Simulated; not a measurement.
# Hf3Be4Si4: the cost of one run

Computed with an electronic-structure code (DFT PBE, scalar-relativistic, plane waves, PAW, unless a step's input says otherwise).

**1. The structure to begin with**

It takes space group P-3m1 (No. 164, trigonal). The conventional cell has a = 3.693 Å, b = 3.693 Å, c = 27.658 Å, α = 90.00°, β = 90.00°, γ = 120.00°. Around Be (site symmetry 3m) lie 3 Si at 2.13 Å. Around Si (site symmetry 3m) lie 3 Be at 2.13 Å and 3 Hf at 2.78 Å. Hf (site symmetry 3m) has 6 Be at 2.78 Å and 6 Si at 2.78 Å as nearest neighbours. Si (site symmetry 3m) has 3 Be at 2.13 Å and 6 Hf at 2.78 Å as nearest neighbours. Hf (site symmetry -3m) has 6 Be at 2.78 Å and 6 Si at 2.78 Å as nearest neighbours.

As a file:

```xyz
11
Lattice="3.6934 0.0000 0.0000 -1.8467 3.1986 0.0000 0.0000 0.0000 27.6580" Properties=species:S:1:pos:R:3 pbc="T T T"
Be    0.0000    2.1324    8.5000
Si    1.8467    1.0662    8.5000
Hf    0.0000    0.0000   10.2763
Be    1.8467    1.0662   12.0527
Si    0.0000    2.1324   12.0527
Hf    0.0000    0.0000   13.8290
Be    0.0000    2.1324   15.6053
Si    1.8467    1.0662   15.6053
Hf    0.0000    0.0000   17.3817
Be    1.8467    1.0662   19.1580
Si    0.0000    2.1324   19.1580
```

Slab cut from the bulk at the bulk's listed lattice constants, lower half held.

**2. Relaxing the atoms**

Contents of input.yaml:

```yaml
crystal:
  lattice:
    - [3.69337329, 0.0, 0.0]
    - [-1.84668664, 3.19855509, 0.0]
    - [0.0, 0.0, 27.65801847]
  atoms:
    - { symbol: Be, position: [0.33333333, 0.66666666, 0.307324981] }
    - { symbol: Si, position: [0.66666667, 0.33333334, 0.307324981] }
    - { symbol: Hf, position: [0.0, 0.0, 0.3715499839] }
    - { symbol: Be, position: [0.66666667, 0.33333334, 0.4357749971] }
    - { symbol: Si, position: [0.33333333, 0.66666666, 0.4357749971] }
    - { symbol: Hf, position: [0.0, 0.0, 0.5] }
    - { symbol: Be, position: [0.33333333, 0.66666666, 0.5642250029] }
    - { symbol: Si, position: [0.66666667, 0.33333334, 0.5642250029] }
    - { symbol: Hf, position: [0.0, 0.0, 0.6284500161] }
    - { symbol: Be, position: [0.66666667, 0.33333334, 0.692675019] }
    - { symbol: Si, position: [0.33333333, 0.66666666, 0.692675019] }
basis:
  ecutwfc: 420.0
  fft_grid_basis: typed
kpoints:
  mp_grid: { grid: [9, 9, 1] }
hamiltonian:
  xc: pbe
  pseudopotentials: { kind: paw }
scf:
  occupations: { method: gaussian, width: 0.1 }
output:
  forces: true
  eigenvalues: true
efield:
  axis: 3
  dipole_correction: true
  ramp_width: 0.04
relax:
  adjacent_minimum: "off"
  f_tol: 0.04
  max_steps: 40
  constraints: [{ sites: [0, 1, 2, 3, 4] }]
```

Run with:

```console
$ dft run input.yaml --threads 1 --pin off --max-ram 2211MiB --backend cpu --events-out ev --progress --plain --runs-dir out
```

**Question.** How long does this run take on 1 thread of Arm Neoverse N1, shared host, and how much memory does it need?

About 3.6 min, with a peak of 0.58 GiB.
